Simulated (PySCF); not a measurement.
# C5H9BNP: runs on many settings

Aim: see how C5H9BNP (`[PH3+][BH2-]c1ccncc1`) answers to the choice of functional, basis, grid and SCF options, and what happens with inputs that are wrong on purpose.

Computed with PySCF 2.14.0, with density-fitted response routines of our own, on a single molecule in the gas phase. Atoms are numbered from 0 throughout.

### Step 1. Starting geometry

17 atoms, charge 0, multiplicity 1; geometry from: GFN2-xTB.

Bonds of the start (Å): P0–B1 1.92, B1–C2 1.61, C2–C3 1.40, C3–C4 1.38, C4–N5 1.32, N5–C6 1.32, C6–C7 1.39, C7–C2 1.39, P0–H8 1.38, P0–H9 1.39, P0–H10 1.38, B1–H11 1.19, B1–H12 1.19, C3–H13 1.08, C4–H14 1.08, C6–H15 1.08, C7–H16 1.08.

### Step 2. Nuclear shieldings: PBE0/pcSseg-1

What the job is given:

```
{"job": {"kind": "nmr", "xc": "PBE0", "basis": "pcSseg-1"}, "charge": 0, "multiplicity": 1}
P     -2.378063     0.041800    -0.528491
B     -1.226059    -1.088102     0.511732
C      0.205071    -0.374395     0.292007
C      0.466272     0.899181     0.802236
C      1.701608     1.488447     0.602338
N      2.684670     0.909546    -0.069009
C      2.456510    -0.299464    -0.555169
C      1.253440    -0.970207    -0.407566
H     -2.123609     0.144681    -1.884481
H     -3.750930    -0.135610    -0.618349
H     -2.392351     1.396932    -0.255774
H     -1.317364    -2.175475     0.035664
H     -1.623632    -1.020560     1.633011
H     -0.297024     1.422137     1.366745
H      1.920873     2.476309     0.990025
H      3.282806    -0.745654    -1.095856
H      1.130786    -1.957536    -0.828973
```

Level: GIAO PBE0/pcSseg-1 NMR shielding, non-relativistic, gas phase.

Launch:

```
OMP_NUM_THREADS=1 python probes_run.py task.json out
```

This one command runs all jobs of the session in turn.

What it wrote:

```text
coarse grid: 14784 points
cycle   1  E = -616.2546092831  dE =  1.289e+00  |g| = 4.396e-01  |ddm| = 3.859e+00
cycle   2  E = -616.2459883080  dE =  8.621e-03  |g| = 4.926e-01  |ddm| = 1.387e+00
cycle   3  E = -616.3165241032  dE = -7.054e-02  |g| = 8.999e-02  |ddm| = 7.420e-01
cycle   4  E = -616.3181516942  dE = -1.628e-03  |g| = 3.988e-02  |ddm| = 1.176e-01
cycle   5  E = -616.3185147851  dE = -3.631e-04  |g| = 1.582e-02  |ddm| = 4.576e-02
cycle   6  E = -616.3185699452  dE = -5.516e-05  |g| = 4.503e-03  |ddm| = 1.908e-02
cycle   7  E = -616.3185746855  dE = -4.740e-06  |g| = 5.254e-04  |ddm| = 5.182e-03
final grid: 138520 points
cycle   8  E = -616.3635869733  dE = -4.172e-05  |g| = 7.211e-03  |ddm| = 4.163e-02
cycle   9  E = -616.3635847003  dE =  2.273e-06  |g| = 7.935e-03  |ddm| = 1.886e-02
cycle  10  E = -616.3636014307  dE = -1.673e-05  |g| = 1.021e-03  |ddm| = 9.716e-03
cycle  11  E = -616.3636016670  dE = -2.363e-07  |g| = 2.832e-04  |ddm| = 1.093e-03
cycle  12  E = -616.3636016854  dE = -1.836e-08  |g| = 1.017e-04  |ddm| = 3.392e-04
cycle  13  E = -616.3636016876  dE = -2.195e-09  |g| = 4.233e-05  |ddm| = 1.399e-04
cycle  14  E = -616.3636016880  dE = -4.218e-10  |g| = 9.569e-06  |ddm| = 4.939e-05
converged SCF energy = -616.3636016880

GIAO shielding tensors (ppm)
atom      isotropic    diamagn.    paramagn.     s11        s22        s33       span
  0 P      484.084     967.570    -483.485    442.230    464.174    545.849    103.620
  1 B      140.376     187.641     -47.266    126.093    139.339    155.696     29.603
  2 C       26.763     256.637    -229.874    -70.792    -45.787    196.869    267.661
  3 C       51.350     258.188    -206.838    -66.939     55.783    165.206    232.145
  4 C       32.857     251.099    -218.242    -77.209     31.439    144.339    221.548
  5 N      -85.522     331.940    -417.461   -396.336   -168.796    308.567    704.903
  6 C       31.327     251.266    -219.938    -79.230     28.945    144.268    223.498
  7 C       50.918     254.959    -204.041    -65.169     56.852    161.070    226.240
  8 H       28.229      30.272      -2.043     24.337     25.579     34.772     10.435
  9 H       27.655      28.079      -0.424     22.935     23.799     36.231     13.296
 10 H       28.067      30.712      -2.645     23.274     26.282     34.644     11.370
 11 H       29.582      29.829      -0.247     25.935     29.244     33.567      7.632
 12 H       29.198      29.023       0.175     27.137     27.584     32.872      5.735
 13 H       24.352      34.575     -10.223     21.177     21.545     30.335      9.158
 14 H       22.955      29.670      -6.715     18.868     22.679     27.319      8.451
 15 H       22.952      29.090      -6.138     19.011     22.774     27.071      8.060
 16 H       24.113      33.284      -9.172     21.055     22.123     29.159      8.104
```

Run time: 43 s. Hardware: 1 thread of Arm Neoverse V1, shared host; peak memory 0.83 GiB.

The references, computed at this level on geometries of the same kind, shield at (ppm): ¹H TMS 31.72, ¹³C TMS 186.9, ¹⁵N NH3 267.7, ³¹P H3PO4 318.4, ¹¹B BF3·OEt2 100.1. Their shielding less the atom's gives the shift. The references are single molecules in the gas phase, so shifts against H2O, NH3, PH3, H3PO4 or CFCl3 are not on the usual liquid scales and can be off by tens of ppm. Atoms listed in one row are averaged.

```
      atoms                                         environment  σ (ppm)  δ (ppm)  δ scaled to CDCl3
         C2                         substituted aromatic carbon     26.8    160.2              154.4
     C4, C6                 aromatic CH next to a ring nitrogen     32.1    154.8              149.2
     C3, C7                                         aromatic CH     51.1    135.8              130.6
   H14, H15  hydrogen on an aromatic CH next to a ring nitrogen    22.95     8.76               8.37
   H13, H16                          hydrogen on an aromatic CH    24.23     7.48               7.16
H8, H9, H10                hydrogen on a phosphorus bonded to B    27.98     3.73                  –
   H11, H12                  hydrogen on a boron bonded to C, P    29.39     2.33                  –
         P0                         phosphorus bonded to B, 3 H    484.1   -165.7                  –
         B1                           boron bonded to C, P, 2 H    140.4    -40.3                  –
         N5                         pyridine-type ring nitrogen    -85.5    353.3                  –
```

The scaled column applies a straight-line fit of computed shieldings to shifts measured in CDCl3 (root-mean-square error 0.16 ppm for H, 1.9 ppm for C).

Charges from the same density, by scheme (e):

```
 atoms  Mulliken    IAO  Hirshfeld  ESP fit
    P0      0.10   0.59       0.32     0.36
    B1     -0.13  -0.48      -0.09    -0.23
    C2     -0.22  -0.06      -0.05     0.68
C3, C7     -0.19  -0.19      -0.06    -0.80
C4, C6      0.17  -0.02       0.01     0.59
    N5     -0.42  -0.29      -0.17    -0.77
```

Mayer bond orders: P0–B1 0.72, B1–C2 0.85, C2–C3 1.36, C3–C4 1.41, C4–N5 1.48, N5–C6 1.48, C6–C7 1.40, C7–C2 1.42.

Ring of atoms C2, C3, C4, N5, C6, C7: NICS(0) -6.6, NICS(1) -11.0, NICS(1)zz -27.7 ppm (means of both faces).

Orbitals, density, ELF and potential are computed afterwards from the orbital file.

Frontier orbitals at PBE0/pcSseg-1, with the share of their density that lies nearest to each atom:

```csv
orbital,energy (eV),lies on
HOMO,-6.94,N5 60 %; 4 C atoms about 6 % each
LUMO,-0.68,C2 21 %; N5 18 %; H9 10 %
```

ELF in a plane through or near 6 of the atoms.

Ten even steps from ' ' (0.00) to '@' (1.00):
```
                                                        
                                                        
                                                        
              --####--                                  
              ##@@@@##..            ....                
              ==@@@@##::  ....    %%@@@@**              
                ++%%**==----::  ::@@@@@@%%              
        ::**##++++++++##****--  --@@@@@@**::--::        
        **@@@@**++##==--++**--  --**::::++@@@@@@**      
        ++%%@@--::**..  --++==..--::%%##--@@@@@@%%      
          ..::**%%**==::++++++::==++....++@@@@@@##      
            ::++::..%%**####==..::****====%%@@%%::      
        ..##@@@@##++%%++**==..    ..::::..              
        ::@@@@@@%%..::##@@**    ....                    
          ##@@@@==  ::@@@@%%..  ....                    
            ....    ::%%@@##                            
                      ==**::                            
                                                        
                                                        
                                                        
```
The map spans 12.7 Å across and 10.0 Å up, centred on the molecule. Atoms in the plane (x, y in Å): P0 (2.4, 0.2), N5 (-2.8, 0.4), C6 (-2.4, -0.8), H9 (3.8, 0.2), H10 (2.2, 1.5), H15 (-3.1, -1.5).

log10 of the density (e/Å³) in the same plane.

Ten even steps from ' ' (-4.0) to '@' (1.6):
```
                                                        
                                                        
              ....::....                                
            ..----==----::................              
          ..::==++++====----::::::::--::::..            
        ..::--==****++++====------==++====::::..        
        ::--==++********++++======++****++--::::..      
      ..--==++****##******++++==++**##**++====--::..    
      ::==++**%%####******++++==++**####****++==--..    
      ::==++**%%%%##**++++**++++++**@@@@####**++==::    
      ::--==++######********++++++**####******++--..    
      ..--==++##%%####******++++++********++++==--..    
      ..--==**##########****++====++++====----::..      
      ..--==++****++******++==--======----::::..        
      ..::--==++====++****++==----------::..            
        ..::::------====++==--::::::::::..              
            ......::::------::..........                
                    ..........                          
                                                        
                                                        
```
The map spans 12.7 Å across and 10.0 Å up, centred on the molecule. Atoms in the plane (x, y in Å): P0 (2.4, 0.2), N5 (-2.8, 0.4), C6 (-2.4, -0.8), H9 (3.8, 0.2), H10 (2.2, 1.5), H15 (-3.1, -1.5).

On the surface of density 0.002 e/bohr³ the electrostatic potential runs from -1.99 V near N5 to 1.71 V near H9.

### Step 3. Excited states and response: PBE0/def2-SVPD

The job, as its differences from that of step 2:

```diff
@@ -1,2 +1,2 @@
-{"job": {"kind": "nmr", "xc": "PBE0", "basis": "pcSseg-1"}, "charge": 0, "multiplicity": 1}
+{"job": {"kind": "uv", "xc": "PBE0", "basis": "def2-SVPD", "nstates": 6, "ntriplets": 2}, "charge": 0, "multiplicity": 1}
 P     -2.378063     0.041800    -0.528491
```

Level: TDDFT PBE0/def2-SVPD, vertical, gas phase, core orbitals frozen in the response.

What it wrote:

```text
coarse grid: 14784 points
cycle   1  E = -615.9895933716  dE =  1.222e+00  |g| = 4.225e-01  |ddm| = 1.004e+01
cycle   2  E = -615.9765792256  dE =  1.301e-02  |g| = 4.908e-01  |ddm| = 6.204e+00
cycle   3  E = -616.0498427105  dE = -7.326e-02  |g| = 8.605e-02  |ddm| = 3.459e+00
cycle   4  E = -616.0513450298  dE = -1.502e-03  |g| = 3.952e-02  |ddm| = 3.434e-01
cycle   5  E = -616.0517097030  dE = -3.647e-04  |g| = 1.599e-02  |ddm| = 2.105e-01
cycle   6  E = -616.0517682716  dE = -5.857e-05  |g| = 4.441e-03  |ddm| = 1.338e-01
cycle   7  E = -616.0517730880  dE = -4.816e-06  |g| = 5.840e-04  |ddm| = 4.855e-02
final grid: 138520 points
cycle   8  E = -616.1264816887  dE = -3.992e-05  |g| = 7.040e-03  |ddm| = 1.927e-01
cycle   9  E = -616.1264781162  dE =  3.572e-06  |g| = 8.034e-03  |ddm| = 8.634e-02
cycle  10  E = -616.1264962778  dE = -1.816e-05  |g| = 9.882e-04  |ddm| = 4.332e-02
cycle  11  E = -616.1264965047  dE = -2.269e-07  |g| = 2.731e-04  |ddm| = 3.664e-03
cycle  12  E = -616.1264965224  dE = -1.763e-08  |g| = 8.664e-05  |ddm| = 1.100e-03
cycle  13  E = -616.1264965238  dE = -1.487e-09  |g| = 4.779e-05  |ddm| = 6.738e-04
cycle  14  E = -616.1264965244  dE = -5.796e-10  |g| = 1.004e-05  |ddm| = 4.611e-04
converged SCF energy = -616.1264965244

Static polarisability (au): isotropic 105.047, principal 79.180 104.355 131.607

Singlet excitations
state   eV       nm        f      main configurations
  1   4.7130    263.1   0.00693   H->L 0.95
  2   5.0673    244.7   0.00009   H->L+1 0.95
  3   5.4537    227.3   0.02332   H-1->L 0.71, H-2->L+1 0.26
  4   6.0315    205.6   0.09282   H-2->L 0.74, H-1->L+1 0.23
  5   6.3004    196.8   0.00049   H->L+2 0.94
  6   6.4517    192.2   0.00097   H->L+3 0.97

Triplet excitations (Tamm-Dancoff, eV): 4.0723 4.2145
```

Run time: 60 s. Hardware: 1 thread of Arm Neoverse V1, shared host; peak memory 0.96 GiB.

The orbitals next to the gap, with their largest atomic shares:

| orbital | eV | atoms |
| --- | --- | --- |
| HOMO−3 | -8.89 | B1 35 %, H11 24 %, H12 11 % |
| HOMO−2 | -7.59 | C2 22 %, N5 19 %, C7 13 % |
| HOMO−1 | -7.33 | C3 20 %, C6 20 %, C4 20 % |
| HOMO | -6.97 | N5 55 %, C6 11 %, C4 10 % |
| LUMO | -0.74 | C2 19 %, N5 17 %, P0 12 % |
| LUMO+1 | -0.24 | C6 17 %, C3 16 %, C7 15 % |
| LUMO+2 | 0.05 | P0 29 %, H10 18 %, B1 13 % |

With each of the 6 states as a Gaussian band of 0.4 eV half-width at 1/e, the curve within the window shown has maxima at 207 nm (ε 3,900) L/(mol cm). Beyond the last state computed it falls off for lack of states. The curve at chosen wavelengths:

```tsv
nm	ε (L/mol/cm)
184	175
189	651
193	1409
198	2673
203	3679
207	3904
212	3466
217	2679
221	2100
226	1564
231	1185
235	943
240	695
245	515
250	409
254	364
259	334
264	310
268	285
273	243
278	194
282	155
287	110
292	74
296	52
301	32
```

Leading natural transition orbitals of singlet state 4: the hole lies on C2 24 %; N5 19 %; C3, C7 about 13 % each; the particle on C2 19 %; N5 17 %; H9 10 %.

Leading natural transition orbitals of singlet state 1: the hole lies on N5 60 %; 4 C atoms about 6 % each; the particle on C2 23 %; N5 22 %; C4, C6 about 9 % each.

Ground-state properties from the same run:

| property | computed |
| --- | --- |
| dipole moment (D) | 5.28 |
| polarisability (Å³) | 15.57 |
| HOMO–LUMO gap (eV) | 6.23 |
| −ε(HOMO) (eV) | 6.97 |

[end of part 1 of 2]
